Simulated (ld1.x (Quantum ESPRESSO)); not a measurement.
# Ac, TM: a sweep of the radius of the p waves, part 2 of 3

Aim: generate and test one potential in full, then change the radius of the p waves and see what happens to hardness, ghosts and transferability.

ld1.x (Quantum ESPRESSO) 7.5; first potential LDA (PW92), scalar-relativistic. Step numbers count through all parts.

## (3) Testing the new file in other configurations

Ac.test.in

```
 &input
   title='Ac', zed=89., rel=1, dft='PW', iswitch=2,
   config='[Rn] 5f-2 6d1 7s2 7p0'
 /
 &test
   file_pseudo='Ac.UPF', nconf=10,
   configts(1)='6d1 7s2 7p0',
   configts(2)='6d1 7s1 7p0',
   configts(3)='6d1 7s0 7p0',
   configts(4)='6d1 7s1.5 7p0',
   configts(5)='6d0 7s2 7p0',
   configts(6)='6d2 7s0 7p0',
   configts(7)='6d0 7s2 7p1',
   configts(8)='6d2 7s1 7p0',
   configts(9)='6d1 7s2 7p0', lsdts(9)=1,
   configts(10)='6d1 7s1 7p0', lsdts(10)=1
 /
```

The run is started by

```bash
ld1.x < Ac.test.in > Ac.test.out
```

Ac.test.out, the pseudopotential blocks:

```text
     ---------------------- Testing the pseudopotential ----------------------

     Ac
     scalar relativistic calculation

     atomic number is 89.00   valence charge is  3.00
     dft =PW   lsd =0 sic =0 latt =0  beta=0.20 tr2=1.0E-14
     mesh =1289 r(mesh) = 100.62127 xmin = -7.00 dx = 0.01250

     n l     nl             e AE (Ry)        e PS (Ry)    De AE-PS (Ry)
     3 2     6D   1( 1.00)       -0.17443       -0.17443        0.00000
     1 0     7S   1( 2.00)       -0.30028       -0.30028       -0.00000
     2 1     7P   1( 0.00)       -0.09191       -0.09191       -0.00000

     eps = 3.0E-17  iter =  4

     Etot =  -51381.616916 Ry,  -25690.808458 Ha, -699082.511922 eV
     Etotps =    -2.518749 Ry,      -1.259374 Ha,     -34.269325 eV

     Ekin =       1.329371 Ry,       0.664686 Ha,      18.087018 eV
     Encl =      -3.620265 Ry,      -1.810132 Ha,     -49.256214 eV
     Ehrt =       1.997418 Ry,       0.998709 Ha,      27.176254 eV
     Ecxc =      -0.846501 Ry,      -0.423250 Ha,     -11.517226 eV
     Epseu=      -1.378773 Ry,      -0.689386 Ha,     -18.759157 eV

     ---------------------- End of pseudopotential test ----------------------

     ---------------------- Testing the pseudopotential ----------------------

     Ac
     scalar relativistic calculation

     atomic number is 89.00   valence charge is  3.00
     dft =PW   lsd =0 sic =0 latt =0  beta=0.20 tr2=1.0E-14
     mesh =1289 r(mesh) = 100.62127 xmin = -7.00 dx = 0.01250

     n l     nl             e AE (Ry)        e PS (Ry)    De AE-PS (Ry)
     3 2     6D   1( 1.00)       -0.56140       -0.55987       -0.00154
     1 0     7S   1( 1.00)       -0.65580       -0.65286       -0.00294
     2 1     7P   1( 0.00)       -0.38832       -0.38716       -0.00116

     eps = 5.0E-15  iter =  5

     Etot =  -51381.142597 Ry,  -25690.571299 Ha, -699076.058487 eV
     Etotps =    -2.045431 Ry,      -1.022715 Ha,     -27.829504 eV
     dEtot_ae =       0.474319 Ry
     dEtot_ps =       0.473318 Ry,   Delta E=       0.001001 Ry

     Ekin =       1.359020 Ry,       0.679510 Ha,      18.490409 eV
     Encl =      -2.354091 Ry,      -1.177046 Ha,     -32.029045 eV
     Ehrt =       0.999660 Ry,       0.499830 Ha,      13.601074 eV
     Ecxc =      -0.557273 Ry,      -0.278637 Ha,      -7.582090 eV
     Epseu=      -1.492747 Ry,      -0.746373 Ha,     -20.309852 eV

     ---------------------- End of pseudopotential test ----------------------

     ---------------------- Testing the pseudopotential ----------------------

     Ac
     scalar relativistic calculation

     atomic number is 89.00   valence charge is  3.00
     dft =PW   lsd =0 sic =0 latt =0  beta=0.20 tr2=1.0E-14
     mesh =1289 r(mesh) = 100.62127 xmin = -7.00 dx = 0.01250

     n l     nl             e AE (Ry)        e PS (Ry)    De AE-PS (Ry)
     3 2     6D   1( 1.00)       -0.99631       -0.98379       -0.01252  !
     1 0     7S   1( 0.00)       -1.04003       -1.02390       -0.01613  !
     2 1     7P   1( 0.00)       -0.71157       -0.70356       -0.00801  !

     eps = 7.1E-15  iter =  6

     Etot =  -51380.295789 Ry,  -25690.147895 Ha, -699064.537077 eV
     Etotps =    -1.206174 Ry,      -0.603087 Ha,     -16.410828 eV
     dEtot_ae =       1.321127 Ry
     dEtot_ps =       1.312575 Ry,   Delta E=       0.008551 Ry

     Ekin =       1.323218 Ry,       0.661609 Ha,      18.003304 eV
     Encl =      -1.012507 Ry,      -0.506253 Ha,     -13.775854 eV
     Ehrt =       0.304219 Ry,       0.152109 Ha,       4.139110 eV
     Ecxc =      -0.273196 Ry,      -0.136598 Ha,      -3.717015 eV
     Epseu=      -1.547909 Ry,      -0.773954 Ha,     -21.060374 eV

     ---------------------- End of pseudopotential test ----------------------

     ---------------------- Testing the pseudopotential ----------------------

     Ac
     scalar relativistic calculation

     atomic number is 89.00   valence charge is  3.00
     dft =PW   lsd =0 sic =0 latt =0  beta=0.20 tr2=1.0E-14
     mesh =1289 r(mesh) = 100.62127 xmin = -7.00 dx = 0.01250

     n l     nl             e AE (Ry)        e PS (Ry)    De AE-PS (Ry)
     3 2     6D   1( 1.00)       -0.36043       -0.36019       -0.00023
     1 0     7S   1( 1.50)       -0.47265       -0.47169       -0.00096
     2 1     7P   1( 0.00)       -0.23426       -0.23389       -0.00036

     eps = 1.0E-14  iter =  6

     Etot =  -51381.424253 Ry,  -25690.712126 Ha, -699079.890607 eV
     Etotps =    -2.326244 Ry,      -1.163122 Ha,     -31.650155 eV
     dEtot_ae =       0.192663 Ry
     dEtot_ps =       0.192505 Ry,   Delta E=       0.000158 Ry

     Ekin =       1.355326 Ry,       0.677663 Ha,      18.440144 eV
     Encl =      -3.001924 Ry,      -1.500962 Ha,     -40.843255 eV
     Ehrt =       1.469570 Ry,       0.734785 Ha,      19.994524 eV
     Ecxc =      -0.704376 Ry,      -0.352188 Ha,      -9.583520 eV
     Epseu=      -1.444840 Ry,      -0.722420 Ha,     -19.658048 eV

     ---------------------- End of pseudopotential test ----------------------

     ---------------------- Testing the pseudopotential ----------------------

     Ac
     scalar relativistic calculation

     atomic number is 89.00   valence charge is  3.00
     dft =PW   lsd =0 sic =0 latt =0  beta=0.20 tr2=1.0E-14
     mesh =1289 r(mesh) = 100.62127 xmin = -7.00 dx = 0.01250

     n l     nl             e AE (Ry)        e PS (Ry)    De AE-PS (Ry)
     3 2     6D   1( 0.00)       -0.61702       -0.59679       -0.02023  !
     1 0     7S   1( 2.00)       -0.69623       -0.69111       -0.00513  !
     2 1     7P   1( 0.00)       -0.41563       -0.41398       -0.00165

     eps = 6.8E-15  iter = 10

     Etot =  -51381.229347 Ry,  -25690.614674 Ha, -699077.238782 eV
     Etotps =    -2.137985 Ry,      -1.068992 Ha,     -29.088767 eV
     dEtot_ae =       0.387569 Ry
     dEtot_ps =       0.380764 Ry,   Delta E=       0.006805 Ry

     Ekin =       0.390661 Ry,       0.195330 Ha,       5.315211 eV
     Encl =      -2.582469 Ry,      -1.291234 Ha,     -35.136275 eV
     Ehrt =       0.912535 Ry,       0.456267 Ha,      12.415666 eV
     Ecxc =      -0.523743 Ry,      -0.261871 Ha,      -7.125886 eV
     Epseu=      -0.334969 Ry,      -0.167484 Ha,      -4.557482 eV

     ---------------------- End of pseudopotential test ----------------------

     ---------------------- Testing the pseudopotential ----------------------

     Ac
     scalar relativistic calculation

     atomic number is 89.00   valence charge is  3.00
     dft =PW   lsd =0 sic =0 latt =0  beta=0.20 tr2=1.0E-14
     mesh =1289 r(mesh) = 100.62127 xmin = -7.00 dx = 0.01250

     n l     nl             e AE (Ry)        e PS (Ry)    De AE-PS (Ry)
     3 2     6D   1( 2.00)       -0.50926       -0.51075        0.00149
     1 0     7S   1( 0.00)       -0.61628       -0.60956       -0.00672  !
     2 1     7P   1( 0.00)       -0.36043       -0.35664       -0.00379

     eps = 1.1E-15  iter =  7

     Etot =  -51381.041925 Ry,  -25690.520963 Ha, -699074.688775 eV
     Etotps =    -1.949766 Ry,      -0.974883 Ha,     -26.527916 eV
     dEtot_ae =       0.574991 Ry
     dEtot_ps =       0.568983 Ry,   Delta E=       0.006008 Ry

     Ekin =       2.287987 Ry,       1.143994 Ha,      31.129654 eV
     Encl =      -2.144862 Ry,      -1.072431 Ha,     -29.182336 eV
     Ehrt =       1.113117 Ry,       0.556559 Ha,      15.144735 eV
     Ecxc =      -0.615950 Ry,      -0.307975 Ha,      -8.380422 eV
     Epseu=      -2.590059 Ry,      -1.295029 Ha,     -35.239546 eV

     ---------------------- End of pseudopotential test ----------------------

     ---------------------- Testing the pseudopotential ----------------------

     Ac
     scalar relativistic calculation

     atomic number is 89.00   valence charge is  3.00
     dft =PW   lsd =0 sic =0 latt =0  beta=0.20 tr2=1.0E-14
     mesh =1289 r(mesh) = 100.62127 xmin = -7.00 dx = 0.01250

     n l     nl             e AE (Ry)        e PS (Ry)    De AE-PS (Ry)
     3 2     6D   1( 0.00)       -0.28501       -0.26899       -0.01601  !
     1 0     7S   1( 2.00)       -0.38330       -0.38073       -0.00257
     2 1     7P   1( 1.00)       -0.14668       -0.14627       -0.00041

     eps = 1.5E-16  iter =  9

     Etot =  -51381.507485 Ry,  -25690.753743 Ha, -699081.023040 eV
     Etotps =    -2.415183 Ry,      -1.207591 Ha,     -32.860235 eV
     dEtot_ae =       0.109431 Ry
     dEtot_ps =       0.103566 Ry,   Delta E=       0.005865 Ry

     Ekin =       0.514847 Ry,       0.257424 Ha,       7.004853 eV
     Encl =      -3.639643 Ry,      -1.819822 Ha,     -49.519872 eV
     Ehrt =       1.731768 Ry,       0.865884 Ha,      23.561903 eV
     Ecxc =      -0.749445 Ry,      -0.374722 Ha,     -10.196714 eV
     Epseu=      -0.272710 Ry,      -0.136355 Ha,      -3.710405 eV

     ---------------------- End of pseudopotential test ----------------------

     ---------------------- Testing the pseudopotential ----------------------

     Ac
     scalar relativistic calculation

     atomic number is 89.00   valence charge is  3.00
     dft =PW   lsd =0 sic =0 latt =0  beta=0.20 tr2=1.0E-14
     mesh =1289 r(mesh) = 100.62127 xmin = -7.00 dx = 0.01250

     n l     nl             e AE (Ry)        e PS (Ry)    De AE-PS (Ry)
     3 2     6D   1( 2.00)       -0.14497       -0.14622        0.00125
     1 0     7S   1( 1.00)       -0.28013       -0.27757       -0.00256
     2 1     7P   1( 0.00)       -0.08409       -0.08296       -0.00113

     eps = 8.1E-15  iter = 10

     Etot =  -51381.486399 Ry,  -25690.743200 Ha, -699080.736153 eV
     Etotps =    -2.390233 Ry,      -1.195116 Ha,     -32.520776 eV
     dEtot_ae =       0.130517 Ry
     dEtot_ps =       0.128516 Ry,   Delta E=       0.002001 Ry

     Ekin =       2.093650 Ry,       1.046825 Ha,      28.485566 eV
     Encl =      -3.442761 Ry,      -1.721381 Ha,     -46.841154 eV
     Ehrt =       2.082472 Ry,       1.041236 Ha,      28.333472 eV
     Ecxc =      -0.874417 Ry,      -0.437209 Ha,     -11.897055 eV
     Epseu=      -2.249176 Ry,      -1.124588 Ha,     -30.601604 eV

     ---------------------- End of pseudopotential test ----------------------

     ---------------------- Testing the pseudopotential ----------------------

     Ac
     scalar relativistic calculation

     atomic number is 89.00   valence charge is  3.00
     dft =PW   lsd =1 sic =0 latt =0  beta=0.20 tr2=1.0E-14
     mesh =1289 r(mesh) = 100.62127 xmin = -7.00 dx = 0.01250

     n l     nl             e AE (Ry)        e PS (Ry)    De AE-PS (Ry)
     3 2     6D   1( 1.00)       -0.18601       -0.19713        0.01112  !
     1 0     7S   1( 1.00)       -0.31056       -0.31427        0.00371
     2 1     7P   1( 0.00)       -0.09697       -0.09741        0.00044
     3 2     6D   2( 0.00)       -0.15932       -0.13816       -0.02116  !
     1 0     7S   2( 1.00)       -0.28703       -0.27800       -0.00903  !
     2 1     7P   2( 0.00)       -0.08518       -0.08295       -0.00223

     eps = 3.7E-16  iter =  9

     Etot =  -51381.623568 Ry,  -25690.811784 Ha, -699082.602428 eV
     Etotps =    -2.533461 Ry,      -1.266730 Ha,     -34.469491 eV
     dEtot_ae =      -0.006652 Ry
     dEtot_ps =      -0.014712 Ry,   Delta E=       0.008060 Ry

     Ekin =       1.368531 Ry,       0.684266 Ha,      18.619814 eV
     Encl =      -3.609914 Ry,      -1.804957 Ha,     -49.115381 eV
     Ehrt =       2.005775 Ry,       1.002888 Ha,      27.289965 eV
     Ecxc =      -0.865161 Ry,      -0.432580 Ha,     -11.771113 eV
     Epseu=      -1.432693 Ry,      -0.716346 Ha,     -19.492775 eV

     ---------------------- End of pseudopotential test ----------------------

     ---------------------- Testing the pseudopotential ----------------------

     Ac
     scalar relativistic calculation

     atomic number is 89.00   valence charge is  3.00
     dft =PW   lsd =1 sic =0 latt =0  beta=0.20 tr2=1.0E-14
     mesh =1289 r(mesh) = 100.62127 xmin = -7.00 dx = 0.01250

     n l     nl             e AE (Ry)        e PS (Ry)    De AE-PS (Ry)
     3 2     6D   1( 1.00)       -0.58604       -0.60046        0.01442  !
     1 0     7S   1( 1.00)       -0.68253       -0.68502        0.00248
     2 1     7P   1( 0.00)       -0.40650       -0.40642       -0.00008
     3 2     6D   2( 0.00)       -0.52141       -0.41671       -0.10470  !
     1 0     7S   2( 0.00)       -0.61000       -0.54066       -0.06934  !
     2 1     7P   2( 0.00)       -0.35300       -0.31891       -0.03409  !

     eps = 2.0E-15  iter =  9

     Etot =  -51381.175788 Ry,  -25690.587894 Ha, -699076.510064 eV
     Etotps =    -2.103934 Ry,      -1.051967 Ha,     -28.625478 eV
     dEtot_ae =       0.441128 Ry
     dEtot_ps =       0.414815 Ry,   Delta E=       0.026313 Ry

     Ekin =       1.395947 Ry,       0.697974 Ha,      18.992828 eV
     Encl =      -2.351535 Ry,      -1.175768 Ha,     -31.994270 eV
     Ehrt =       1.015785 Ry,       0.507892 Ha,      13.820457 eV
     Ecxc =      -0.625223 Ry,      -0.312612 Ha,      -8.506599 eV
     Epseu=      -1.538907 Ry,      -0.769453 Ha,     -20.937894 eV

     ---------------------- End of pseudopotential test ----------------------
```

Energies count from the reference configuration 6d1 7s2 7p0; the error is all-electron less pseudo. Spin-polarised rows fill open shells by Hund's rule and count from the unpolarised reference.

```csv
valence configuration,charge,ΔE all-electron (eV),error AE − PS (meV)
6d1 7s1 7p0,+1,6.453,+14
6d1 7s0 7p0,+2,17.975,+116
6d1 7s1.5 7p0,+0.5,2.621,+2.1
6d0 7s2 7p0,+1,5.273,+93
6d2 7s0 7p0,+1,7.823,+82
6d0 7s2 7p1,0,1.489,+80
6d2 7s1 7p0,0,1.776,+27
6d1 7s2 7p0 (spin-polarised),0,-0.091,+110
6d1 7s1 7p0 (spin-polarised),+1,6.002,+358
```

[end of part 2 of 3]

Cost: 6 timed runs behind this needed 2.9 to 3.5 s of wall time each (median 3.2 s), on one thread of Intel Xeon 6975P-C. The machines were shared, so the times are rough.
